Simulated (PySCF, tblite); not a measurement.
# Cd₂N₂H₆: geometry, vibrations, single-point energies

What do calculations give for the geometry, vibrations, single-point energies of Cd₂N₂H₆?

Computed with tblite 0.8.0 and PySCF 2.14.0 and routines of our own; the level stands in each step. Atoms count from 0.

3 further runs of the same task are left out: 3 for a known fault of the program.

## 1. The system as given

10 atoms, charge 0, multiplicity 1; geometry from: start built from the parent or by distance geometry.

## 2. Relaxing the molecule with GFN2-xTB

The job: settings as JSON, then the geometry in Å.

```
{"job": {"kind": "relax", "xc": "GFN2-xTB", "basis": "xTB"}, "charge": 0, "multiplicity": 1}
Cd     1.321400     0.151000     0.905300
H      2.323900     0.046900     2.180200
N      0.658700    -1.235800    -0.721200
Cd    -1.375400    -0.226400    -0.803700
H     -2.919700    -0.751100    -1.104000
N     -0.486000     1.427800     0.406000
H      0.619000    -2.208700    -0.470700
H      1.193300    -1.188000    -1.582600
H     -0.277700     2.290500    -0.086800
H     -1.039600     1.703100     1.232400
```

Run with:

```sh
OMP_NUM_THREADS=1 python redox_run.py task.json out
```

One launch serves the whole session: the jobs run in the order shown.

Log:

```text
step      E/eV     max force
  0    -273.01539    0.729
  1    -273.02582    0.206
  2    -273.02745    0.145
  3    -273.02965    0.092
  4    -273.02995    0.071
  5    -273.03041    0.079
  6    -273.03089    0.064
  7    -273.03122    0.040
  8    -273.03134    0.035
  9    -273.03143    0.036
 10    -273.03158    0.045
 11    -273.03184    0.059
 12    -273.03217    0.058
 13    -273.03246    0.039
 14    -273.03266    0.033
 15    -273.03289    0.051
 16    -273.03327    0.083
 17    -273.03390    0.105
 18    -273.03484    0.104
 19    -273.03615    0.125
 20    -273.03795    0.164
 21    -273.04016    0.187
 22    -273.04202    0.115
 23    -273.04298    0.066
 24    -273.04349    0.063
 25    -273.04402    0.095
 26    -273.04491    0.104
 27    -273.04716    0.112
 28    -273.04896    0.102
 29    -273.04986    0.067
 30    -273.05002    0.103
 31    -273.05040    0.041
 32    -273.05063    0.036
 33    -273.05094    0.040
 34    -273.05112    0.045
 35    -273.05134    0.040
 36    -273.05160    0.042
 37    -273.05196    0.043
 38    -273.05232    0.042
 39    -273.05261    0.051
 40    -273.05281    0.044
 41    -273.05297    0.042
 42    -273.05310    0.035
 43    -273.05317    0.027
 44    -273.05324    0.030
 45    -273.05335    0.047
 46    -273.05353    0.061
 47    -273.05377    0.072
 48    -273.05398    0.055
 49    -273.05408    0.022
 50    -273.05412    0.014
 51    -273.05414    0.012
 52    -273.05415    0.015
 53    -273.05418    0.018
 54    -273.05423    0.018
 55    -273.05428    0.013
 56    -273.05431    0.009
```

Hardware: 1 thread of Arm Neoverse V1, shared host.

Relaxation path: (not every step is listed)

```
step  energy from step 0 (eV)  largest force (eV/Å)
   0                   0.0000                0.7294
   1                  -0.0104                0.2061
   2                  -0.0121                0.1445
   3                  -0.0143                0.0919
   4                  -0.0146                0.0705
   5                  -0.0150                0.0788
   6                  -0.0155                0.0642
   7                  -0.0158                0.0402
   8                  -0.0159                0.0351
  12                  -0.0168                0.0582
  16                  -0.0179                0.0827
  20                  -0.0226                0.1637
  24                  -0.0281                0.0633
  28                  -0.0336                0.1019
  32                  -0.0352                0.0359
  36                  -0.0362                0.0416
  40                  -0.0374                0.0443
  44                  -0.0378                0.0301
  48                  -0.0386                0.0553
  51                  -0.0387                0.0117
  52                  -0.0388                0.0152
  53                  -0.0388                0.0181
  54                  -0.0388                0.0185
  55                  -0.0389                0.0130
  56                  -0.0389                0.0086
```

Close pairs (by a distance rule), those that changed most:

```
   bond  before (Å)  after (Å)  change (Å)
Cd0–Cd3       3.215      3.080      -0.135
 Cd0–H1       1.625      1.657      +0.031
 N2–Cd3       2.272      2.247      -0.026
 Cd0–N5       2.269      2.246      -0.023
  N2–H6       1.005      1.021      +0.015
 Cd3–N5       2.234      2.247      +0.013
  N5–H9       1.032      1.021      -0.012
 Cd0–N2       2.238      2.246      +0.008
```

The next job starts from the end point, and lists it.

## 3. Vibrational analysis with GFN2-xTB

The job: settings as JSON, then the geometry in Å.

```
{"job": {"kind": "ir", "xc": "GFN2-xTB", "basis": "xTB"}, "charge": 0, "multiplicity": 1}
Cd     1.194314     0.072203     0.995022
H      1.982795    -0.206172     2.424996
N      0.685764    -1.161922    -0.811326
Cd    -1.387739    -0.314572    -0.639737
H     -2.919700    -0.947369    -0.660744
N     -0.430375     1.472425     0.328863
H      0.794813    -2.174579    -0.746035
H      1.183169    -0.890058    -1.657947
H     -0.123655     2.191965    -0.324114
H     -0.961621     1.967386     1.045975
```

Log:

```text
mode    cm-1     km/mol
  1      62.9      0.99
  2     108.6      0.28
  3     197.6      0.03
  4     202.4     41.92
  5     225.4     63.90
  6     256.5     76.39
  7     272.0     64.50
  8     287.2      2.75
  9     314.7     55.27
 10     331.3      0.10
 11     380.5    457.80
 12     393.9    291.79
 13     562.6      0.03
 14     583.2     22.64
 15     603.9      0.40
 16     613.1    182.19
 17    1360.4   1213.83
 18    1384.7    239.28
 19    1526.1     35.29
 20    1536.1     21.76
 21    3325.7     17.03
 22    3326.7     12.10
 23    3345.6      7.13
 24    3347.1     36.24
ZPE 146.832  H(298)-E 174.223  G(298)-E 56.736 kJ/mol  S 394.05 J/(mol K)
```

The strongest bands and the atoms that carry them (share of the mass-weighted mode):

```
cm⁻¹  km/mol                               atoms
 225    63.9                    H4 45 %, H1 32 %
 256    76.4                    N2 37 %, N5 37 %
 272    64.5  H7 20 %, H8 20 %, N2 14 %, N5 14 %
 380   457.8                    H4 36 %, H1 33 %
 394   291.8  H6 17 %, H9 16 %, H7 14 %, H8 14 %
 613   182.2  H6 31 %, H9 26 %, H7 16 %, H8 14 %
1360  1213.8                    H4 58 %, H1 41 %
1385   239.3                    H1 57 %, H4 40 %
```

## 4. Relaxing the molecule at BP86-D3(BJ)/def2-SVP

Settings changed since step 3:

```diff
@@ -1,2 +1,2 @@
-{"job": {"kind": "ir", "xc": "GFN2-xTB", "basis": "xTB"}, "charge": 0, "multiplicity": 1}
+{"job": {"xc": "BP86", "basis": "def2-SVP", "d3": "d3bj", "grid": 1, "kind": "geom"}, "charge": 0, "multiplicity": 1}
 Cd     1.194314     0.072203     0.995022
```

Log:

```text
step   0  E = -448.71492650  max force = 0.012904
step   1  E = -448.71912919  max force = 0.006081
step   2  E = -448.72060476  max force = 0.002925
step   3  E = -448.72109352  max force = 0.002870
step   4  E = -448.72126142  max force = 0.000871
step   5  E = -448.72137787  max force = 0.001053
step   6  E = -448.72141914  max force = 0.000394
step   7  E = -448.72143201  max force = 0.000266
optimisation converged
```

Run time: 75 s. Hardware: 1 thread of Arm Neoverse V1, shared host; peak memory 0.42 GiB.

The steps of the relaxation:

```
step  energy from step 0 (eV)  largest force component (eV/Å)
   0                   0.0000                          0.6636
   1                  -0.1144                          0.3127
   2                  -0.1545                          0.1504
   3                  -0.1678                          0.1476
   4                  -0.1724                          0.0448
   5                  -0.1756                          0.0541
   6                  -0.1767                          0.0203
   7                  -0.1770                          0.0137
```

Close pairs (by a distance rule), those that changed most:

```
   bond  before (Å)  after (Å)  change (Å)
Cd0–Cd3       3.080      3.374      +0.293
 Cd0–H1       1.657      1.688      +0.031
 Cd3–H4       1.658      1.688      +0.030
  N5–H8       1.019      1.034      +0.015
  N2–H7       1.019      1.034      +0.015
  N2–H6       1.021      1.032      +0.011
  N5–H9       1.021      1.032      +0.011
 Cd0–N2       2.246      2.255      +0.009
```

The next job starts from the end point, and lists it.

```
                         at the end point                value
  point group (found at 0.08 Å tolerance)                  C2v
rotational constants (GHz, main isotopes)  6.048, 0.747, 0.675
                        dipole moment (D)                 1.07
```

## 5. Single point (Cd₂N₂H₆): BP86-D3(BJ)/ma-def2-SVP

Geometry: BP86-D3(BJ)/def2-SVP.

The job: settings as JSON, then the geometry in Å.

```
{"job": {"kind": "sp", "xc": "BP86", "basis": "ma-def2-SVP", "d3": "d3bj", "grid": 2}, "charge": 0, "multiplicity": 1}
Cd     1.347286     0.132492     1.017864
H      2.592340     0.170921     2.156403
N      0.574627    -1.205872    -0.623923
Cd    -1.481628    -0.293623    -0.770077
H     -3.009494    -0.673461    -1.378834
N     -0.475048     1.323277     0.436502
H      0.612279    -2.221102    -0.442626
H      1.111921    -1.097302    -1.500270
H     -0.229332     2.141232    -0.145895
H     -1.024274     1.733020     1.208021
```

Log:

```text
coarse grid: 41488 points
cycle   1  E = -446.2799220899  dE = -2.587e+01  |g| = 3.002e+00  |ddm| = 7.713e+00
cycle   2  E = -379.1773036472  dE =  6.710e+01  |g| = 1.067e+01  |ddm| = 8.157e+02
cycle   3  E = -448.5297282198  dE = -6.935e+01  |g| = 7.940e-01  |ddm| = 8.160e+02
cycle   4  E = -448.4796953790  dE =  5.003e-02  |g| = 1.019e+00  |ddm| = 2.245e+00
cycle   5  E = -448.7101346628  dE = -2.304e-01  |g| = 2.862e-01  |ddm| = 1.141e+00
cycle   6  E = -448.7276766022  dE = -1.754e-02  |g| = 6.536e-02  |ddm| = 2.654e-01
cycle   7  E = -448.7286085603  dE = -9.320e-04  |g| = 7.913e-03  |ddm| = 9.853e-02
cycle   8  E = -448.7286268028  dE = -1.824e-05  |g| = 2.639e-03  |ddm| = 1.747e-02
cycle   9  E = -448.7286280502  dE = -1.247e-06  |g| = 6.169e-04  |ddm| = 3.210e-03
final grid: 83024 points
cycle  10  E = -448.7285873066  dE =  1.575e-07  |g| = 9.980e-04  |ddm| = 1.925e-03
cycle  11  E = -448.7285865233  dE =  7.833e-07  |g| = 2.137e-03  |ddm| = 2.727e-03
cycle  12  E = -448.7285874905  dE = -9.672e-07  |g| = 3.763e-04  |ddm| = 1.994e-03
cycle  13  E = -448.7285875209  dE = -3.037e-08  |g| = 2.375e-05  |ddm| = 3.493e-04
cycle  14  E = -448.7285875210  dE = -1.373e-10  |g| = 6.921e-06  |ddm| = 2.787e-05
converged SCF energy = -448.7285875210
```

It took 19 s on 1 thread of Arm Neoverse V1, shared host; peak memory 0.45 GiB.

Orbitals, density, ELF and potential are computed afterwards from the orbital file.

Frontier orbitals at BP86/ma-def2-SVP, with the share of their density that lies nearest to each atom:

```
orbital  energy (eV)                                                                  lies on
   HOMO        -5.85  H1, H4 about 23 % each; N2, N5 about 16 % each; Cd0, Cd3 about 7 % each
   LUMO        -1.43  H7, H8 about 17 % each; Cd0, Cd3 about 13 % each; H1, H4 about 9 % each
```

ELF in a plane through or near 4 of the atoms.

Values, 10 rows by 14 columns:
```
0.00 0.00 0.00 0.00 0.00 0.00 0.00 0.00 0.00 0.00 0.00 0.00 0.00 0.00
0.00 0.00 0.00 0.00 0.00 0.00 0.00 0.01 0.00 0.00 0.00 0.00 0.00 0.00
0.00 0.00 0.00 0.00 0.00 0.04 0.46 0.82 0.10 0.01 0.00 0.00 0.00 0.00
0.00 0.00 0.04 0.19 0.16 0.20 0.72 0.77 0.43 0.12 0.19 0.14 0.00 0.00
0.00 0.05 0.96 0.95 0.26 0.42 0.37 0.86 0.21 0.38 0.55 0.99 0.62 0.00
0.00 0.18 1.00 0.99 0.37 0.26 0.19 0.14 0.71 0.70 0.63 1.00 0.88 0.00
0.00 0.01 0.66 0.75 0.29 0.17 0.84 0.69 0.25 0.23 0.47 0.83 0.16 0.00
0.00 0.00 0.00 0.01 0.03 0.12 0.62 0.91 0.23 0.04 0.02 0.01 0.00 0.00
0.00 0.00 0.00 0.00 0.00 0.01 0.14 0.40 0.03 0.00 0.00 0.00 0.00 0.00
0.00 0.00 0.00 0.00 0.00 0.00 0.00 0.00 0.00 0.00 0.00 0.00 0.00 0.00
```
The map spans 11.9 Å across and 9.8 Å up, centred on the molecule. Atoms in the plane (x, y in Å): Cd0 (-1.7, 0.0), N2 (0.0, -1.5), Cd3 (1.7, 0.0), N5 (0.0, 1.5).

On the surface of density 0.002 e/bohr³ the electrostatic potential runs from -0.80 to 1.55 V.

## 6. Single point (Cd2N2H6+ (doublet)): BP86-D3(BJ)/ma-def2-SVP

Geometry: BP86-D3(BJ)/def2-SVP, that of another charge or spin state.

Settings changed since step 5:

```diff
@@ -1,2 +1,2 @@
-{"job": {"kind": "sp", "xc": "BP86", "basis": "ma-def2-SVP", "d3": "d3bj", "grid": 2}, "charge": 0, "multiplicity": 1}
+{"job": {"kind": "sp", "xc": "BP86", "basis": "ma-def2-SVP", "d3": "d3bj", "grid": 2}, "charge": 1, "multiplicity": 2}
 Cd     1.347286     0.132492     1.017864
```

Log:

```text
final grid: 83024 points
cycle   1  E = -448.4219867659  dE =  2.073e-09  |g| = 5.603e-05  |ddm| = 1.022e-04
converged SCF energy = -448.4219867659
```

Run time: 2.4 min. Hardware: 1 thread of Arm Neoverse V1, shared host; peak memory 0.52 GiB.

## 7. Relaxing the molecule with GFN2-xTB

This step treats Cd2N2H6+ (doublet).

The job: settings as JSON, then the geometry in Å.

```
{"job": {"kind": "relax", "xc": "GFN2-xTB", "basis": "xTB"}, "charge": 1, "multiplicity": 2}
Cd     1.363500     0.126400     1.012600
H      2.581600     0.179600     2.133400
N      0.592100    -1.213500    -0.620700
Cd    -1.484100    -0.279000    -0.790700
H     -3.012700    -0.677300    -1.367500
N     -0.486000     1.321600     0.427700
H      0.612700    -2.215300    -0.453600
H      1.123400    -1.088300    -1.495200
H     -0.220300     2.134400    -0.147100
H     -1.033600     1.730300     1.213300
```

Log:

```text
step      E/eV     max force
  0    -260.30026    0.981
  1    -260.31682    0.297
  2    -260.32103    0.251
  3    -260.32956    0.283
  4    -260.33357    0.247
  5    -260.33807    0.311
  6    -260.34588    0.336
  7    -260.35825    0.485
  8    -260.37030    0.484
  9    -260.37685    0.235
 10    -260.37881    0.127
 11    -260.37963    0.108
 12    -260.38092    0.131
 13    -260.38197    0.101
 14    -260.38261    0.071
 15    -260.38301    0.064
 16    -260.38337    0.069
 17    -260.38371    0.056
 18    -260.38396    0.044
 19    -260.38418    0.047
 20    -260.38448    0.067
 21    -260.38497    0.103
 22    -260.38558    0.104
 23    -260.38604    0.069
 24    -260.38636    0.054
 25    -260.38670    0.063
 26    -260.38721    0.092
 27    -260.38799    0.108
 28    -260.38895    0.111
 29    -260.38994    0.101
 30    -260.39088    0.112
 31    -260.39182    0.128
 32    -260.39272    0.124
 33    -260.39344    0.093
 34    -260.39409    0.063
 35    -260.39455    0.050
 36    -260.39473    0.033
 37    -260.39489    0.043
 38    -260.39501    0.030
 39    -260.39518    0.025
 40    -260.39527    0.026
 41    -260.39540    0.037
 42    -260.39560    0.046
 43    -260.39601    0.052
 44    -260.39666    0.062
 45    -260.39734    0.071
 46    -260.39787    0.068
 47    -260.39850    0.103
 48    -260.39903    0.119
 49    -260.39961    0.071
 50    -260.39998    0.039
 51    -260.40048    0.037
 52    -260.40100    0.053
 53    -260.40158    0.065
 54    -260.40209    0.079
 55    -260.40254    0.075
 56    -260.40308    0.045
 57    -260.40329    0.030
 58    -260.40338    0.024
 59    -260.40345    0.017
 60    -260.40350    0.020
 61    -260.40357    0.023
 62    -260.40366    0.023
 63    -260.40378    0.019
 64    -260.40389    0.018
 65    -260.40394    0.008
```

The steps of the relaxation: (not every step is listed)

```
step  energy from step 0 (eV)  largest force (eV/Å)
   0                   0.0000                0.9814
   1                  -0.0166                0.2967
   2                  -0.0208                0.2509
   3                  -0.0293                0.2835
   4                  -0.0333                0.2471
   5                  -0.0378                0.3113
   6                  -0.0456                0.3363
   7                  -0.0580                0.4846
   8                  -0.0700                0.4839
  13                  -0.0817                0.1006
  18                  -0.0837                0.0439
  23                  -0.0858                0.0689
  28                  -0.0887                0.1110
  33                  -0.0932                0.0930
  38                  -0.0948                0.0297
  43                  -0.0958                0.0523
  48                  -0.0988                0.1189
  53                  -0.1013                0.0652
  58                  -0.1031                0.0244
  60                  -0.1032                0.0199
  61                  -0.1033                0.0227
  62                  -0.1034                0.0227
  63                  -0.1035                0.0190
  64                  -0.1036                0.0185
  65                  -0.1037                0.0081
```

Distances of close pairs at the start and the end, largest changes first:

```
   bond  before (Å)  after (Å)  change (Å)
Cd0–Cd3       3.395      3.206      -0.189
 Cd3–H4       1.682      1.629      -0.053
 Cd3–N5       2.246      2.278      +0.033
 Cd0–N2       2.249      2.279      +0.030
 Cd0–H1       1.656      1.628      -0.028
  N5–H9       1.041      1.022      -0.019
  N2–H7       1.031      1.022      -0.009
  N5–H8       1.030      1.022      -0.008
```

The end geometry stands in the next job.

## 8. Infrared spectrum with GFN2-xTB

The job: settings as JSON, then the geometry in Å.

```
{"job": {"kind": "ir", "xc": "GFN2-xTB", "basis": "xTB"}, "charge": 1, "multiplicity": 2}
Cd     1.348745     0.206301     0.838507
H      2.712233     0.409210     1.704989
N      0.585152    -1.392156    -0.595089
Cd    -1.341862    -0.200665    -0.856313
H     -2.708604    -0.409997    -1.717206
N     -0.576391     1.396993     0.576211
H      0.473481    -2.326307    -0.194716
H      1.140384    -1.527099    -1.442796
H     -0.464412     2.330628     0.174939
H     -1.132284     1.531982     1.423582
```

Log:

```text
mode    cm-1     km/mol
  1      57.0      5.68
  2      82.9      0.00
  3     138.8      0.00
  4     144.7      0.03
  5     166.1     25.15
  6     179.1     29.20
  7     203.7      4.52
  8     258.0      0.00
  9     265.1      5.29
 10     267.2      0.11
 11     332.5      0.00
 12     395.9    245.77
 13     475.6      0.02
 14     537.5      0.01
 15     609.8      0.01
 16     710.8    692.48
 17    1426.8      1.57
 18    1434.8      0.11
 19    1456.1     83.69
 20    1469.3      0.03
 21    3302.3     68.83
 22    3304.0      0.37
 23    3306.4      1.56
 24    3306.8      1.51
ZPE 142.543  H(298)-E 172.137  G(298)-E 49.060 kJ/mol  S 412.80 J/(mol K)
```

The strongest bands and the atoms that carry them (share of the mass-weighted mode):

```
cm⁻¹  km/mol                               atoms
  57     5.7                    N5 30 %, N2 30 %
 166    25.1  H4 26 %, H1 25 %, N2 18 %, N5 17 %
 179    29.2                    H4 48 %, H1 42 %
 265     5.3  H1 30 %, N5 22 %, N2 20 %, H4 18 %
 396   245.8  H8 19 %, H9 19 %, H7 19 %, H6 19 %
 711   692.5  H6 21 %, H9 21 %, H8 21 %, H7 21 %
1456    83.7  H9 23 %, H8 23 %, H6 23 %, H7 22 %
3302    68.8  H6 38 %, H9 22 %, H8 22 %, H7 14 %
```

(Part 1 of 2 ends here.)
